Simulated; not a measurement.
# Na (bcc type): how the settings move a single-point run

Question: which choices in the input matter for Na (bcc type)?

Program: an electronic-structure code. Level of theory: reference: DFT, PBE, all-electron PAW with datasets made for the crystal, scalar-relativistic. These are calculated values, not measurements.

## Step 1: The system as given

Symmetry: Im-3m, No. 229, cubic system. Conventional cell: a = 3.691 Å, b = 3.691 Å, c = 3.691 Å, α = 90.00°, β = 90.00°, γ = 90.00°. Na (site symmetry m-3m) is surrounded by 8 Na at 3.20 Å.

As a file:

```
Na
1.0
    -1.84540    1.84540    1.84540
     1.84540   -1.84540    1.84540
     1.84540    1.84540   -1.84540
Na
1
Direct
  0.00000 0.00000 0.00000
```

## Step 2: Baseline

input.yaml

```yaml
crystal:
  lattice:
    - [-1.8454047138, 1.8454047138, 1.8454047138]
    - [1.8454047138, -1.8454047138, 1.8454047138]
    - [1.8454047138, 1.8454047138, -1.8454047138]
  atoms:
    - { symbol: Na, position: [0.0, 0.0, 0.0] }
kpoints:
  mp_grid: { grid: [13, 13, 13] }
scf:
  occupations: { method: fermi_dirac, width: 0.05 }
hamiltonian:
  xc: pbe
  pseudopotentials: { kind: all_electron, datasets: crystal }
output:
  forces: true
  stress: true
  eigenvalues: true
```

On the command line:

```bash
> dft run input.yaml --threads 1 --pin off --max-ram 2048MiB --backend cpu --events-out ev --progress --plain --runs-dir out
```

The main lines of its log:

```text
[...]
Basis set: ecut = 160 eV, 135 PW (Γ), exchange–correlation on 30×30×30 points (8 copies of the dense FFT grid, shifted against one another)
[...]
k-points: 84 of 2197
[...]
SCF iter   1: F=—  HF=-4419.946016 eV  |F-HF|=—  |Δ(HF+E_count)|=         —  Δρ=6.43e-3  dr2=1.55e-2  ethr=1.73e-4  ⟨swp⟩=3.3  Hψ=4837  notcnv=0
preconditioner: auto → none  [metal: Δε(μ)=0.118 eV  Ē_g=10.047 eV  σ=0.050 eV  W_gap=0.48  n_scr=0 (ndim 8)  ℏωp=7.4 eV  f_vac=0.000  D(μ)=0.49/eV (n_scr^D=0)]
SCF iter   2: F=—  HF=-4419.908550 eV  |F-HF|=—  |Δ(HF+E_count)|=   3.75e-2  Δρ=2.92e-3  dr2=3.33e-3  ethr=1.72e-4  ⟨swp⟩=2.6  Hψ=1562  notcnv=0
[...]
SCF iter   5: F=—  HF=-4419.906910 eV  |F-HF|=—  |Δ(HF+E_count)|=   7.46e-6  Δρ=2.10e-5  dr2=7.73e-8  ethr=1.44e-8  ⟨swp⟩=3.0  Hψ=1529  notcnv=0
SCF iter   6: F=-4419.906910 eV  HF=-4419.906910 eV  |F-HF|=8.02e-10  |Δ(HF+E_count)|=   1.17e-7  Δρ=1.98e-6  dr2=5.27e-10  ethr=8.59e-10  ⟨swp⟩=2.6  Hψ=1192  notcnv=0
[...]
SCF converged after 6 iterations
Free energy (F): -4419.906913 eV
[...]
E sigma→0 (E₀):  -4419.905003 eV
[...]
Fermi energy:    3.643037 eV
[...]
  P = ⅓ Tr σ = 6.1494 GPa (61.494 kbar)
[...]
```

Run time: 3.5 s. Hardware: 1 thread of Intel Xeon Platinum 8259CL at 2.50GHz (Skylake/Cascade Lake), shared host; peak memory 0.32 GiB.

## Step 3: Again, with mixing.algorithm anderson, mixing.beta 0.05, mixing.ndim 2, dispersion d4

Changes to input.yaml since step 2:

```diff
@@ -11,2 +11,3 @@
   occupations: { method: fermi_dirac, width: 0.05 }
+  mixing: { algorithm: anderson, beta: 0.05, ndim: 2 }
 hamiltonian:
@@ -14,2 +15,3 @@
   pseudopotentials: { kind: all_electron, datasets: crystal }
+  dispersion: d4
 output:
```

On the command line:

```bash
> dft run input.yaml --threads 1 --pin off --max-ram 2048MiB --backend cpu --events-out ev --progress --plain --runs-dir out
```

What it wrote:

```text
hamiltonian.pseudopotentials.datasets: crystal makes datasets for this crystal and solves the spheres of its atoms anew in each pass: cutoff 160.0 eV, the density's 640.0 eV; for an error of 0.50 meV an atom under PBE, 0.5 meV for the cell; an energy difference from a run of another recipe may be off by several times the error for the cell, under r2SCAN by more, where some 0.1 meV an atom stays at smaller errors; Na in spheres of 1.376 Å, 9 of its electrons in bands
Engine: dft
Pseudopotentials: kind: all_electron
Pseudopotential: Na, paw, valence charge 9, recommended cutoff 160 eV (normal), Koelling and Harmon's equation, gaussian nucleus
Functional definition: PBE
  parameter kappa = 0.804
  parameter beta = 0.06672455060314922
  exchange = pbe_x(kappa = kappa, mu = beta*pi^2/3)
  correlation = pbe_c(beta = beta)
Crystal: 1 atoms, lattice volume = 25.138 Å³
Basis set: ecut = 160 eV, 135 PW (Γ), exchange–correlation on 30×30×30 points (8 copies of the dense FFT grid, shifted against one another)
Bands: 9, of which v1, the nominal top of the filled ones, is band 5 counted from 1 (4 counted from 0)
Symmetry: 48 space group operations
Space group: Im-3m (ITA 229), of the structure as read, at distance tolerance 2.9e-5 Å
k-points: 84 of 2197
Non-local potential: Na, projectors of the file, l = 0: 2, l = 1: 3
PAW form: soft (Blöchl's): semilocal exchange-correlation on the pseudo side does not see the compensation charge
PAW one-centre angular grid: Na, 110 points (default); XC on its mesh's 2019 points in the sphere
Initial density: superposition of atomic densities (neutral atoms: chi_scale 0, normalization atom)
Initial wavefunctions: pseudopotential atomic-orbital guess
Functional: x = pbe(κ = 0.804, μ = 0.2195149727645171), c = pbe(β = 0.06672455060314922)
iter 1 solved again at ethr=1.73e-4 eV; its pass at ethr=1.00e-1 eV (dr2=1.55e-2 eV) is discarded
SCF iter   1: F=—  HF=-4419.966109 eV  |F-HF|=—  |Δ(HF+E_count)|=         —  Δρ=6.43e-3  dr2=1.55e-2  ethr=1.73e-4  ⟨swp⟩=3.3  Hψ=4837  notcnv=0
preconditioner: auto → none  [metal: Δε(μ)=0.118 eV  Ē_g=10.047 eV  σ=0.050 eV  W_gap=0.48  n_scr=0 (ndim 2)  ℏωp=7.4 eV  f_vac=0.000  D(μ)=0.49/eV (n_scr^D=0)]
SCF iter   2: F=—  HF=-4419.958430 eV  |F-HF|=—  |Δ(HF+E_count)|=   7.68e-3  Δρ=6.04e-3  dr2=1.38e-2  ethr=1.72e-4  ⟨swp⟩=2.0  Hψ=1144  notcnv=0  κ⁻¹=1.0e0(r=1)
iter 3 solved again at ethr=2.67e-6 eV; its pass at ethr=1.53e-4 eV (dr2=2.40e-4 eV) is discarded
SCF iter   3: F=—  HF=-4419.926891 eV  |F-HF|=—  |Δ(HF+E_count)|=   3.15e-2  Δρ=1.14e-3  dr2=2.37e-4  ethr=2.67e-6  ⟨swp⟩=2.0  Hψ=6069  notcnv=0  κ⁻¹=1.0e0(r=1)
SCF iter   4: F=—  HF=-4419.926929 eV  |F-HF|=—  |Δ(HF+E_count)|=   3.81e-5  Δρ=1.08e-3  dr2=1.60e-4  ethr=2.63e-6  ⟨swp⟩=2.0  Hψ=1142  notcnv=0  κ⁻¹=1.0e0(r=1)
SCF iter   5: F=—  HF=-4419.926979 eV  |F-HF|=—  |Δ(HF+E_count)|=   4.96e-5  Δρ=1.01e-3  dr2=1.26e-4  ethr=1.78e-6  ⟨swp⟩=2.0  Hψ=1142  notcnv=0  κ⁻¹=1.0e0(r=1)
SCF iter   6: F=—  HF=-4419.927010 eV  |F-HF|=—  |Δ(HF+E_count)|=   3.11e-5  Δρ=9.24e-4  dr2=1.08e-4  ethr=1.40e-6  ⟨swp⟩=2.0  Hψ=1142  notcnv=0  κ⁻¹=1.0e0(r=1)
SCF iter   7: F=—  HF=-4419.927033 eV  |F-HF|=—  |Δ(HF+E_count)|=   2.32e-5  Δρ=8.11e-4  dr2=9.17e-5  ethr=1.20e-6  ⟨swp⟩=2.0  Hψ=1142  notcnv=0  κ⁻¹=1.0e0(r=1)
SCF iter   8: F=—  HF=-4419.927044 eV  |F-HF|=—  |Δ(HF+E_count)|=   1.13e-5  Δρ=6.99e-4  dr2=7.64e-5  ethr=1.02e-6  ⟨swp⟩=2.0  Hψ=1142  notcnv=0  κ⁻¹=1.0e0(r=1)
SCF iter   9: F=—  HF=-4419.927050 eV  |F-HF|=—  |Δ(HF+E_count)|=   5.36e-6  Δρ=5.78e-4  dr2=6.07e-5  ethr=8.49e-7  ⟨swp⟩=2.0  Hψ=1142  notcnv=0  κ⁻¹=1.0e0(r=1)
SCF iter  10: F=—  HF=-4419.927050 eV  |F-HF|=—  |Δ(HF+E_count)|=   3.15e-7  Δρ=4.66e-4  dr2=4.67e-5  ethr=6.74e-7  ⟨swp⟩=2.0  Hψ=1142  notcnv=0  κ⁻¹=1.0e0(r=1)
SCF iter  11: F=—  HF=-4419.927047 eV  |F-HF|=—  |Δ(HF+E_count)|=   3.30e-6  Δρ=3.54e-4  dr2=3.38e-5  ethr=5.19e-7  ⟨swp⟩=2.0  Hψ=1142  notcnv=0  κ⁻¹=1.0e0(r=1)
SCF iter  12: F=—  HF=-4419.927039 eV  |F-HF|=—  |Δ(HF+E_count)|=   7.64e-6  Δρ=2.64e-4  dr2=2.41e-5  ethr=3.75e-7  ⟨swp⟩=2.0  Hψ=1142  notcnv=0  κ⁻¹=1.0e0(r=1)
SCF iter  13: F=—  HF=-4419.927029 eV  |F-HF|=—  |Δ(HF+E_count)|=   1.05e-5  Δρ=2.12e-4  dr2=1.72e-5  ethr=2.68e-7  ⟨swp⟩=2.0  Hψ=1142  notcnv=0  κ⁻¹=1.0e0(r=1)
SCF iter  14: F=—  HF=-4419.927016 eV  |F-HF|=—  |Δ(HF+E_count)|=   1.23e-5  Δρ=2.23e-4  dr2=1.43e-5  ethr=1.92e-7  ⟨swp⟩=2.0  Hψ=1142  notcnv=0  κ⁻¹=1.0e0(r=1)
SCF iter  15: F=—  HF=-4419.927003 eV  |F-HF|=—  |Δ(HF+E_count)|=   1.32e-5  Δρ=2.70e-4  dr2=1.39e-5  ethr=1.59e-7  ⟨swp⟩=2.0  Hψ=1142  notcnv=0  κ⁻¹=1.0e0(r=1)
SCF iter  16: F=—  HF=-4419.926993 eV  |F-HF|=—  |Δ(HF+E_count)|=   1.02e-5  Δρ=3.07e-4  dr2=1.45e-5  ethr=1.55e-7  ⟨swp⟩=2.0  Hψ=1144  notcnv=0  κ⁻¹=1.0e0(r=1)
SCF iter  17: F=—  HF=-4419.926986 eV  |F-HF|=—  |Δ(HF+E_count)|=   7.06e-6  Δρ=3.30e-4  dr2=1.49e-5  ethr=1.55e-7  ⟨swp⟩=2.0  Hψ=1142  notcnv=0  κ⁻¹=1.0e0(r=1)
SCF iter  18: F=—  HF=-4419.926984 eV  |F-HF|=—  |Δ(HF+E_count)|=   1.90e-6  Δρ=3.25e-4  dr2=1.39e-5  ethr=1.55e-7  ⟨swp⟩=2.0  Hψ=1142  notcnv=0  κ⁻¹=1.0e0(r=1)
SCF iter  19: F=—  HF=-4419.926985 eV  |F-HF|=—  |Δ(HF+E_count)|=   6.50e-7  Δρ=3.04e-4  dr2=1.18e-5  ethr=1.55e-7  ⟨swp⟩=2.0  Hψ=1142  notcnv=0  κ⁻¹=1.0e0(r=1)
SCF iter  20: F=—  HF=-4419.926987 eV  |F-HF|=—  |Δ(HF+E_count)|=   2.20e-6  Δρ=2.77e-4  dr2=9.79e-6  ethr=1.31e-7  ⟨swp⟩=2.0  Hψ=1142  notcnv=0  κ⁻¹=1.0e0(r=1)
SCF iter  21: F=—  HF=-4419.926991 eV  |F-HF|=—  |Δ(HF+E_count)|=   4.33e-6  Δρ=2.31e-4  dr2=6.79e-6  ethr=1.09e-7  ⟨swp⟩=2.0  Hψ=1142  notcnv=0  κ⁻¹=1.0e0(r=1)
SCF iter  22: F=—  HF=-4419.926994 eV  |F-HF|=—  |Δ(HF+E_count)|=   3.23e-6  Δρ=1.95e-4  dr2=4.82e-6  ethr=7.54e-8  ⟨swp⟩=2.0  Hψ=1142  notcnv=0  κ⁻¹=1.0e0(r=1)
SCF iter  23: F=—  HF=-4419.926999 eV  |F-HF|=—  |Δ(HF+E_count)|=   4.44e-6  Δρ=1.35e-4  dr2=2.40e-6  ethr=5.36e-8  ⟨swp⟩=2.3  Hψ=1164  notcnv=0  κ⁻¹=1.0e0(r=1)
SCF iter  24: F=—  HF=-4419.927001 eV  |F-HF|=—  |Δ(HF+E_count)|=   2.22e-6  Δρ=9.28e-5  dr2=1.24e-6  ethr=2.67e-8  ⟨swp⟩=2.0  Hψ=1143  notcnv=0  κ⁻¹=1.0e0(r=1)
SCF iter  25: F=—  HF=-4419.927003 eV  |F-HF|=—  |Δ(HF+E_count)|=   1.47e-6  Δρ=4.29e-5  dr2=4.93e-7  ethr=1.38e-8  ⟨swp⟩=2.6  Hψ=1192  notcnv=0  κ⁻¹=1.0e0(r=1)
SCF iter  26: F=—  HF=-4419.927002 eV  |F-HF|=—  |Δ(HF+E_count)|=   3.28e-7  Δρ=3.81e-5  dr2=5.26e-7  ethr=5.47e-9  ⟨swp⟩=2.6  Hψ=1192  notcnv=0  κ⁻¹=1.0e0(r=1)
SCF iter  27: F=—  HF=-4419.927001 eV  |F-HF|=—  |Δ(HF+E_count)|=   1.52e-6  Δρ=6.58e-5  dr2=9.79e-7  ethr=5.47e-9  ⟨swp⟩=2.6  Hψ=1192  notcnv=0  κ⁻¹=1.0e0(r=1)
SCF iter  28: F=—  HF=-4419.927003 eV  |F-HF|=—  |Δ(HF+E_count)|=   2.15e-6  Δρ=7.47e-5  dr2=1.18e-6  ethr=5.47e-9  ⟨swp⟩=3.0  Hψ=1466  notcnv=0  κ⁻¹=1.0e0(r=1)
SCF iter  29: F=—  HF=-4419.927003 eV  |F-HF|=—  |Δ(HF+E_count)|=   1.84e-7  Δρ=6.67e-5  dr2=9.96e-7  ethr=5.47e-9  ⟨swp⟩=2.0  Hψ=1142  notcnv=0  κ⁻¹=1.0e0(r=1)
SCF iter  30: F=—  HF=-4419.927004 eV  |F-HF|=—  |Δ(HF+E_count)|=   4.64e-7  Δρ=3.36e-5  dr2=2.45e-7  ethr=5.47e-9  ⟨swp⟩=3.0  Hψ=1444  notcnv=0  κ⁻¹=1.0e0(r=1)
SCF iter  31: F=—  HF=-4419.927003 eV  |F-HF|=—  |Δ(HF+E_count)|=   5.60e-8  Δρ=3.31e-5  dr2=2.26e-7  ethr=2.72e-9  ⟨swp⟩=2.0  Hψ=1142  notcnv=0  κ⁻¹=1.0e0(r=1)
SCF iter  32: F=—  HF=-4419.927003 eV  |F-HF|=—  |Δ(HF+E_count)|=   4.72e-7  Δρ=3.13e-5  dr2=1.23e-7  ethr=2.51e-9  ⟨swp⟩=2.6  Hψ=1192  notcnv=0  κ⁻¹=1.0e0(r=1)
SCF iter  33: F=—  HF=-4419.927003 eV  |F-HF|=—  |Δ(HF+E_count)|=   3.49e-9  Δρ=2.96e-5  dr2=1.10e-7  ethr=1.37e-9  ⟨swp⟩=2.0  Hψ=1142  notcnv=0  κ⁻¹=1.0e0(r=1)
SCF iter  34: F=—  HF=-4419.927003 eV  |F-HF|=—  |Δ(HF+E_count)|=   2.76e-8  Δρ=1.59e-5  dr2=4.67e-8  ethr=1.22e-9  ⟨swp⟩=2.0  Hψ=1142  notcnv=0  κ⁻¹=1.0e0(r=1)
SCF iter  35: F=—  HF=-4419.927003 eV  |F-HF|=—  |Δ(HF+E_count)|=   9.69e-9  Δρ=1.46e-5  dr2=4.18e-8  ethr=5.19e-10  ⟨swp⟩=2.0  Hψ=1142  notcnv=0  κ⁻¹=1.0e0(r=1)
SCF iter  36: F=—  HF=-4419.927003 eV  |F-HF|=—  |Δ(HF+E_count)|=   4.82e-8  Δρ=8.51e-6  dr2=2.33e-8  ethr=4.65e-10  ⟨swp⟩=2.6  Hψ=1192  notcnv=0  κ⁻¹=1.0e0(r=1)
SCF iter  37: F=—  HF=-4419.927003 eV  |F-HF|=—  |Δ(HF+E_count)|=   1.14e-8  Δρ=7.23e-6  dr2=1.92e-8  ethr=2.59e-10  ⟨swp⟩=2.0  Hψ=1142  notcnv=0  κ⁻¹=1.0e0(r=1)
SCF iter  38: F=—  HF=-4419.927003 eV  |F-HF|=—  |Δ(HF+E_count)|=   1.07e-8  Δρ=6.28e-6  dr2=1.44e-8  ethr=2.13e-10  ⟨swp⟩=2.0  Hψ=1142  notcnv=0  κ⁻¹=1.0e0(r=1)
SCF iter  39: F=—  HF=-4419.927003 eV  |F-HF|=—  |Δ(HF+E_count)|=   3.37e-9  Δρ=6.21e-6  dr2=1.13e-8  ethr=1.60e-10  ⟨swp⟩=2.0  Hψ=1142  notcnv=0  κ⁻¹=1.0e0(r=1)
SCF iter  40: F=—  HF=-4419.927003 eV  |F-HF|=—  |Δ(HF+E_count)|=   1.50e-9  Δρ=6.67e-6  dr2=9.06e-9  ethr=1.26e-10  ⟨swp⟩=2.6  Hψ=1191  notcnv=0  κ⁻¹=1.0e0(r=1)
SCF iter  41: F=—  HF=-4419.927003 eV  |F-HF|=—  |Δ(HF+E_count)|=   4.21e-9  Δρ=6.99e-6  dr2=7.80e-9  ethr=1.01e-10  ⟨swp⟩=2.0  Hψ=1142  notcnv=0  κ⁻¹=1.0e0(r=1)
SCF iter  42: F=—  HF=-4419.927003 eV  |F-HF|=—  |Δ(HF+E_count)|=   6.16e-9  Δρ=7.21e-6  dr2=6.92e-9  ethr=8.66e-11  ⟨swp⟩=2.0  Hψ=1142  notcnv=0  κ⁻¹=1.0e0(r=1)
SCF iter  43: F=—  HF=-4419.927003 eV  |F-HF|=—  |Δ(HF+E_count)|=   4.11e-9  Δρ=7.08e-6  dr2=6.35e-9  ethr=7.69e-11  ⟨swp⟩=2.0  Hψ=1142  notcnv=0  κ⁻¹=1.0e0(r=1)
SCF iter  44: F=-4419.927003 eV  HF=-4419.927003 eV  |F-HF|=7.37e-9  |Δ(HF+E_count)|=   3.42e-9  Δρ=6.71e-6  dr2=5.79e-9  ethr=7.06e-11  ⟨swp⟩=2.0  Hψ=1142  notcnv=0
SCF 1 converged in 44 iterations: F = -4419.927006 eV  dr2 = 5.79e-9
  Residual-converged pass: ⟨swp⟩=3.0  Hψ=1367  notcnv=0  max |occ|·‖R‖ = 3.5e-6 eV (tolerance 3.7e-6 eV)  dr2=5.78e-9  dr2_onsite=5.74e-9  max |Δocc| = 3.9e-10
SCF converged after 44 iterations
Stability not checked: this state was not tested for a lower state beside it, because the mixer in use, unlike msr1, does not test its closes by its own steps (another_mixer; see scf.mixing.algorithm and scf.lower_state_search)
Free energy (F): -4419.927006 eV
Harris-Foulkes:  -4419.927006 eV  (|F-HF|=7.37e-9)
Internal energy: -4419.923186 eV  (E = F + TS)
E sigma→0 (E₀):  -4419.925096 eV
Entropy (-TS):   -0.003821 eV (-3.821 meV/atom)
Past the cutoff: the bands carry plane waves up to 1.75 times it, of which those up to 1.5 times it add -0.000442 eV an atom, each by itself; the spheres take 0.000699 eV an atom off the energy for waves past 1.75 times it
By the cutoff:   a pressure is off by up to 0.009 GPa (1.2 times the spheres' own share and the shells' term, over an atom's volume, and 0.004 GPa: a bound that held against runs at twice the plane waves)
Past the cutoffs: a stress includes 0.0027 GPa for waves and charges beyond them, in addition to the slope of what the spheres take
In the spheres:  the bands' charges fall short by 5.9e-6 e at most (sound up to 1e-3)
Fermi energy:    3.643060 eV
--- Per-component energies (eV) ---
  The terms above E_closure are by the made datasets' own strengths, without shells solved beside the bands.
--- Forces (eV/Å), atoms counted from 1 ---
  atom   1  Na    -0.00000000    -0.00000000     0.00000000
  max |Σ_I F_I| component: 3.13e-32 eV/Å
--- Stress (GPa, compression-positive) ---
        6.022498      -0.000000       0.000000
       -0.000000       6.022498      -0.000000
        0.000000      -0.000000       6.022498
  P = ⅓ Tr σ = 6.0225 GPa (60.225 kbar)
--- Band table (eV; the first three rows and the last of 84) ---
  k-point 0: bands = ["-49.2846", "-21.1510", "-21.1510", "-21.1510", "-0.6057", "18.0586", "18.0586"]
  k-point 1: bands = ["-49.2839", "-21.1587", "-21.1533", "-21.1510", "-0.4682", "16.4889", "17.2302"]
  k-point 2: bands = ["-49.2819", "-21.1801", "-21.1598", "-21.1511", "-0.0591", "14.0130", "16.0581"]
  k-point 83: bands = ["-49.2637", "-21.2411", "-21.2396", "-21.2396", "7.9820", "8.7794", "10.0805"]
```

Wall time 16 s (1 thread of Intel Xeon Platinum 8259CL at 2.50GHz (Skylake/Cascade Lake), shared host); peak memory 0.32 GiB.

The energy moves by -20.1 meV/atom, nearly all of it the dispersion term itself (-20.1 meV/atom); that offset belongs to the model and is no gain or loss of stability.

## Step 4: Comparison

```tsv
run	ending	energy change	pressure (GPa)	gap (eV)	force (eV/Å)	cycles	time
reference	converged	0	6.1	0.00	0.00	6	3.5 s
1: mixing.algorithm anderson, mixing.beta 0.05, mixing.ndim 2, dispersion d4	converged	-20.1 meV/atom (with the dispersion term)	6.0	0.00	0.00	44	16 s
```

Residual by cycle in the longest SCF loop of each run; runs are numbered as in the table. The quantity is the density residual dr2, in eV.

```tsv
cycle	reference	run 1
1	0.0155	0.0155
5	7.7e-8	1.3e-4
9	-	6.1e-5
13	-	1.7e-5
17	-	1.5e-5
21	-	6.8e-6
24	-	1.2e-6
28	-	1.2e-6
32	-	1.2e-7
36	-	2.3e-8
40	-	9.1e-9
44	-	5.8e-9
```

What this shows: The energy moves by -20.1 meV/atom, nearly all of it the dispersion term itself (-20.1 meV/atom); that offset belongs to the model and is no gain or loss of stability.
